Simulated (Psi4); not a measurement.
# PBE/def2-TZVPD (core potential, sweep point 4) run of InH2Cl (SMILES [H][In]([H])[Cl])

Aim: the vertical singlet–triplet gap of InH2Cl at PBE/def2-TZVPD (core potential, sweep point 4), from 2 runs. 

The calculation is run with Psi4 1.11.

4 further runs of the same task are left out: 4 set aside as unsound or not needed.

### Step 1. The system as given

InH2Cl: 4 atoms, total charge 0, spin state singlet. As SMILES, `[H][In]([H])[Cl]`. The shape comes from GFN2-xTB, which is rough for such elements, and wasn't checked as a minimum.

Bond lengths: In1–Cl4 2.278 Å, In1–H2 1.713 Å, In1–H3 1.713 Å. Angles: H2–In1–Cl4 120.3°, H3–In1–Cl4 120.3°, H2–In1–H3 119.4°.

### Step 2. The energy at PBE/def2-TZVPD (core potential, sweep point 4)

Input file input.inp:

```
memory 1600 mb

molecule mol {
  0 1
  In     0.070210     0.117850    -0.000370
  H      1.783010     0.101380     0.011370
  H     -0.755080     1.618480    -0.019870
  Cl    -1.098140    -1.837720     0.008870
  symmetry c1
}

set basis def2-TZVPD
set puream true
set scf_type pk
set dft_radial_points 50
set dft_spherical_points 194

E, wfn = energy("pbe", return_wfn=True)
```

On the command line:

```bash
$ psi4 -n 1 input.inp input.out
```

input.out:

```text
[...]
    !!!  WARNING: ECP capability is in beta. Please check occupations closely.  !!!
[...]
  Running in c1 symmetry.
[...]
  Nuclear repulsion =  101.265289562941149
[...]
  Multiplicity = 1
[...]
  Nalpha       = 20
  Nbeta        = 20
[...]
    Number of basis functions: 120
[...]
   @RKS iter   1:  -651.12315181899282   -6.27115e-01   6.19020e-03 ADIIS/DIIS
[...]
   @RKS iter   8:  -651.38221100024930   -4.09177e-08   8.81279e-07 DIIS
[...]
    Orbital Energies [Eh]
    ---------------------
    Doubly Occupied:
       1A   -100.641975     2A     -9.156699     3A     -6.976625
       4A     -6.972233     5A     -6.970743     6A     -4.504589
       7A     -2.952732     8A     -2.942165     9A     -2.939580
      10A     -0.754671    11A     -0.715399    12A     -0.713013
      13A     -0.710579    14A     -0.709923    15A     -0.682564
      16A     -0.407161    17A     -0.306820    18A     -0.296867
      19A     -0.285467    20A     -0.255373
[...]
  @RKS Final Energy:  -651.38221100024930
   => Energetics <=
    Nuclear Repulsion Energy =            101.2652895629411489
    One-Electron Energy =               -1173.4865145758010385
    Two-Electron Energy =                 466.3456668845217337
    DFT Exchange-Correlation Energy =     -45.5066528719112071
    Empirical Dispersion Energy =           0.0000000000000000
    VV10 Nonlocal Energy =                  0.0000000000000000
    Total Energy =                       -651.3822110002492991
[...]
 Multipole Moments:
 ------------------------------------------------------------------------------------
     Multipole            Electronic (a.u.)      Nuclear  (a.u.)        Total (a.u.)
 ------------------------------------------------------------------------------------
 L = 1.  Multiply by 2.5417464519 to convert [e a0] to [Debye]
 Dipole X            :         16.3301116          -15.9692307            0.3608809
 Dipole Y            :         27.3358048          -26.7309688            0.6048360
 Dipole Z            :         -0.1278376            0.1252654           -0.0025722
 Magnitude           :                                                    0.7043211
[...]
```

Wall time 3.9 s (1 thread of AMD EPYC 9R45 (Zen 5), shared host); peak memory 0.71 GiB.

### Step 3. The triplet at the same level

Input file input.inp:

```
memory 1600 MB

molecule {
  0 3
  In     0.070210     0.117850    -0.000370
  H      1.783010     0.101380     0.011370
  H     -0.755080     1.618480    -0.019870
  Cl    -1.098140    -1.837720     0.008870
  units angstrom
  symmetry c1
}

set globals {
  basis                def2-TZVPD
  reference            uks
  puream               true
  scf_type             pk
  dft_radial_points    50
  dft_spherical_points 194
  maxiter              150
}

energy("pbe")
print_variables()
```

On the command line:

```bash
$ psi4 input.inp input.out -n 1
```

input.out:

```text
[...]
    !!!  WARNING: ECP capability is in beta. Please check occupations closely.  !!!
[...]
  Running in c1 symmetry.
[...]
  Nuclear repulsion =  101.265289562941149
[...]
  Multiplicity = 3
[...]
  Nalpha       = 21
  Nbeta        = 19
[...]
    Number of basis functions: 120
[...]
   @UKS iter   1:  -650.79653678922728   -3.00500e-01   6.90374e-03 ADIIS/DIIS
[...]
   @UKS iter  12:  -651.22569180781170   -1.19908e-08   4.63977e-07 DIIS
[...]
   @S^2 Observed:                2.005020579E+00
[...]
    Orbital Energies [Eh]
    ---------------------
    Alpha Occupied:
       1A   -100.684746     2A     -9.198122     3A     -7.018012
       4A     -7.016371     5A     -7.011061     6A     -4.509297
       7A     -2.951662     8A     -2.949779     9A     -2.946097
      10A     -0.782086    11A     -0.726510    12A     -0.720542
      13A     -0.711822    14A     -0.710812    15A     -0.698575
      16A     -0.439876    17A     -0.348021    18A     -0.342389
      19A     -0.311888    20A     -0.310157    21A     -0.115450
    Alpha Virtual:
      22A     -0.094114    23A     -0.024180    24A     -0.013468
      25A      0.015814    26A      0.022691    27A      0.022804
[...]
  @UKS Final Energy:  -651.22569180781170
   => Energetics <=
    Nuclear Repulsion Energy =            101.2652895629411489
    One-Electron Energy =               -1172.5863575025191494
    Two-Electron Energy =                 465.5118373511942309
    DFT Exchange-Correlation Energy =     -45.4164612194280082
    Empirical Dispersion Energy =           0.0000000000000000
    VV10 Nonlocal Energy =                  0.0000000000000000
    Total Energy =                       -651.2256918078116996
[...]
 Multipole Moments:
 ------------------------------------------------------------------------------------
     Multipole            Electronic (a.u.)      Nuclear  (a.u.)        Total (a.u.)
 ------------------------------------------------------------------------------------
 L = 1.  Multiply by 2.5417464519 to convert [e a0] to [Debye]
 Dipole X            :         16.1281952          -15.9692307            0.1589645
 Dipole Y            :         26.9967961          -26.7309688            0.2658274
 Dipole Z            :         -0.1276265            0.1252654           -0.0023611
 Magnitude           :                                                    0.3097410
[...]
```

Wall time 5.4 s (1 thread of AMD EPYC 9R45 (Zen 5), shared host); peak memory 0.72 GiB.

### Step 4. Summary of results

Level: PBE/def2-TZVPD (core potential, sweep point 4).

| quantity | value |
| --- | --- |
| singlet: total energy | -651.38221 Eh |
| singlet: dipole moment | 1.79 D |
| singlet: HOMO energy | -6.95 eV |
| singlet: LUMO energy | -2.66 eV |
| singlet: HOMO–LUMO gap | 4.29 eV |
| triplet: total energy | -651.22569 Eh |
| triplet: dipole moment | 0.79 D |
| triplet: HOMO energy (highest over α and β) | -3.14 eV |
| triplet: ⟨S²⟩ | 2.005 |
| vertical energy of the triplet above the singlet | 4.259 eV |

What this shows: At this shape the triplet lies 4.26 eV (98 kcal/mol) above the singlet.
